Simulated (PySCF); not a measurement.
# One shape, several levels: AsBr3 (arsenous tribromide)

Aim: a comparison of 4 runs (HF/STO-3G, wB97X/6-31G, B3LYP/6-31G*, PBE0/def2-SVP) of AsBr3 (arsenous tribromide). 

The calculation is run with PySCF 2.14.0.

1 further run of the same task is left out (set aside as unsound or not needed).

### 1 Starting point

AsBr3 has 4 atoms, charge 0, and is taken as a singlet. SMILES: `Br[As](Br)Br`. The shape comes from GFN2-xTB, which is rough for such elements, and wasn't checked as a minimum.

Bond lengths: Br1–As2 2.337 Å, As2–Br3 2.337 Å, As2–Br4 2.337 Å. Angles: Br1–As2–Br3 99.9°, Br1–As2–Br4 99.9°, Br3–As2–Br4 99.8°.

### 2 Energy and gradient at HF/STO-3G (run 1)

Contents of input.py:

```python
# arsenous tribromide
import pyscf.grad
from pyscf import gto, scf

mol = gto.M(
    atom='''
Br     1.475555     0.957014     3.521372
As    -1.457206    -0.271648     0.456955
Br     0.768854    -3.583790    -1.434264
Br    -0.787184     2.898405    -2.544063
''',
    basis='sto-3g',
    verbose=4,
    spin=0,
    unit='bohr',
    max_memory=1860,
)

hf = scf.RHF(mol)
hf.conv_tol = 1e-10
hf.kernel()
if not hf.converged:
    hf = hf.newton().run(hf.mo_coeff, hf.mo_occ)

e_final = hf.e_tot
print(f'total energy: {e_final:.8f} hartree')
grad = hf.Gradients().kernel()
hf.analyze()
```

Launch:

```console
$ OMP_NUM_THREADS=1 python input.py
```

The program printed:

```text
PySCF version 2.14.0

[... 78 lines left out ...]
MO #2   energy= -484.480659983016  occ= 2
[... 13 lines left out ...]
MO #16  energy= -57.7560690518488  occ= 2
[... 13 lines left out ...]
MO #30  energy= -6.89669820008242  occ= 2
[... 13 lines left out ...]
MO #44  energy= -2.26093818217433  occ= 2
[... 13 lines left out ...]
MO #58  energy= -0.876060526062965 occ= 2
[... 13 lines left out ...]
MO #72  energy= 0.208388677108722  occ= 0
[... 79 lines left out ...]
Dipole moment(X, Y, Z, Debye): -1.05809, -0.19740,  0.33241
```

It took 9 s on 1 thread of Intel Xeon at 2.70GHz, shared host; peak memory 0.14 GiB.

### 3 Energy and forces at wB97X/6-31G (run 2)

Contents of input.xyz:

```xyz
4
AsBr3
Br     0.780830     0.506430     1.863430
As    -0.771120    -0.143750     0.241810
Br     0.406860    -1.896460    -0.758980
Br    -0.416560     1.533770    -1.346260
```

Contents of input.py:

```python
import pyscf.grad
from pyscf import gto, dft

system = gto.M(
    atom='input.xyz',
    verbose=4,
    basis='6-31g',
    max_memory=1860,
)

mf = dft.RKS(system, xc='wb97x')
mf.grids.level = 5
mf.conv_tol = 1e-10
mf.kernel()
if not mf.converged:
    mf = mf.newton().run(mf.mo_coeff, mf.mo_occ)

e_final = mf.e_tot
print('E(%s) = %.9f' % ('WB97X', e_final))
grad = mf.Gradients().kernel()
mf.analyze()
```

Launch:

```console
$ OMP_NUM_THREADS=1 python input.py
```

The program printed:

```text
PySCF version 2.14.0

[... 102 lines left out ...]
MO #8   energy= -56.3026220691493  occ= 2
[... 19 lines left out ...]
MO #28  energy= -6.60510305006432  occ= 2
[... 19 lines left out ...]
MO #48  energy= -2.70318410583648  occ= 2
[... 19 lines left out ...]
MO #68  energy= -0.407334118940381 occ= 2
[... 19 lines left out ...]
MO #88  energy= 0.575496858787049  occ= 0
[... 19 lines left out ...]
MO #108 energy= 3.99091052820324   occ= 0
[... 115 lines left out ...]
Dipole moment(X, Y, Z, Debye): -1.74377, -0.32539,  0.54753
```

Wall time 2.7 min (1 thread of Intel Xeon at 2.70GHz, shared host); peak memory 1.1 GiB.

### 4 Energy and gradient at B3LYP/6-31G(d) (spherical functions) (run 3)

Contents of input.py:

```python
# arsenous tribromide
import pyscf.grad
from pyscf import gto, dft

mol = gto.M(
    atom=[
    ('Br', (0.780830, 0.506430, 1.863430)),
    ('As', (-0.771120, -0.143750, 0.241810)),
    ('Br', (0.406860, -1.896460, -0.758980)),
    ('Br', (-0.416560, 1.533770, -1.346260)),
],
    charge=0,
    verbose=4,
    basis='6-31g*',
    max_memory=1860,
)

calc0 = dft.RKS(mol, xc='b3lyp')
calc0.grids.level = 5
calc0.conv_tol = 1e-10
calc0.kernel()
if not calc0.converged:
    calc0 = calc0.newton().run(calc0.mo_coeff, calc0.mo_occ)

etot = calc0.e_tot
print('E = %.10f Eh' % etot)
grad = calc0.Gradients().kernel()
calc0.analyze()
```

Launch:

```console
$ OMP_NUM_THREADS=1 python input.py
```

The program printed:

```text
PySCF version 2.14.0

[... 106 lines left out ...]
MO #13  energy= -56.3471165561885  occ= 2
[... 22 lines left out ...]
MO #36  energy= -5.17092519091928  occ= 2
[... 22 lines left out ...]
MO #59  energy= -0.788578977020937 occ= 2
[... 22 lines left out ...]
MO #82  energy= 0.315470338029245  occ= 0
[... 22 lines left out ...]
MO #105 energy= 0.792106860991556  occ= 0
[... 22 lines left out ...]
MO #128 energy= 4.89165508767224   occ= 0
[... 135 lines left out ...]
Dipole moment(X, Y, Z, Debye): -1.30158, -0.24306,  0.40899
```

Wall time 1.7 min (1 thread of Intel Xeon at 2.70GHz, shared host); peak memory 1.4 GiB.

### 5 Energy and gradient at PBE0/def2-SVP (run 4)

Contents of run.py:

```python
import pyscf.grad
from pyscf import gto, dft

system = gto.M(
    atom='Br 0.780830 0.506430 1.863430; As -0.771120 -0.143750 0.241810; Br 0.406860 -1.896460 -0.758980; Br -0.416560 1.533770 -1.346260',
    max_memory=1860,
    verbose=4,
    spin=0,
    basis='def2-svp',
)

calc0 = dft.RKS(system)
calc0.xc = 'pbe0'
calc0.conv_tol = 1e-10
calc0.grids.level = 5
calc0.kernel()
if not calc0.converged:
    calc0 = calc0.newton().run(calc0.mo_coeff, calc0.mo_occ)

e_tot = calc0.e_tot
print('E = %.10f Eh' % e_tot)
grad = calc0.Gradients().kernel()
calc0.analyze()
```

Launch:

```console
$ OMP_NUM_THREADS=1 python run.py
```

The program printed:

```text
PySCF version 2.14.0

[... 105 lines left out ...]
MO #13  energy= -56.4315978800262  occ= 2
[... 22 lines left out ...]
MO #36  energy= -5.20643918004233  occ= 2
[... 22 lines left out ...]
MO #59  energy= -0.801061877324817 occ= 2
[... 22 lines left out ...]
MO #82  energy= 0.498136086724386  occ= 0
[... 22 lines left out ...]
MO #105 energy= 0.831474615771717  occ= 0
[... 22 lines left out ...]
MO #128 energy= 3.69508316493064   occ= 0
[... 135 lines left out ...]
Dipole moment(X, Y, Z, Debye): -1.15993, -0.21660,  0.36452
```

Run time: 66 s. Hardware: 1 thread of Intel Xeon at 2.70GHz, shared host; peak memory 1.4 GiB.

### 6 Overview of the runs

```tsv
run	level	integration grid	energy (Eh)	dipole moment (D)	HOMO energy (eV)	LUMO energy (eV)	wall time
1	HF/STO-3G	–	-9843.390600	1.13	-7.69	5.60	9 s
2	wB97X/6-31G	5	-9957.009793	1.86	-10.46	-1.06	2.7 min
3	B3LYP/6-31G* (spherical functions)	5	-9957.342664	1.39	-7.94	-2.68	1.7 min
4	PBE0/def2-SVP	5	-9956.062305	1.24	-8.07	-2.26	66 s
```

### 7 Summary of results

```
                       quantity           value
            run 4: total energy  -9956.06230 Eh
           run 4: dipole moment          1.24 D
             run 4: HOMO energy        -8.07 eV
             run 4: LUMO energy        -2.26 eV
           run 4: HOMO–LUMO gap         5.81 eV
run 4: largest force on an atom      0.086 eV/Å
```

The dipole moment (its size) runs from 1.13 D (HF/STO-3G) to 1.86 D (wB97X/6-31G). The two ends differ in method and basis. The HOMO–LUMO gap runs from 5.26 eV (B3LYP/6-31G*) to 13.29 eV (HF/STO-3G). Totals of different functionals can't be ranked against each other. In run 1 the basis is minimal, so the values are rough. All runs together took 5.7 min, the longest 2.7 min.
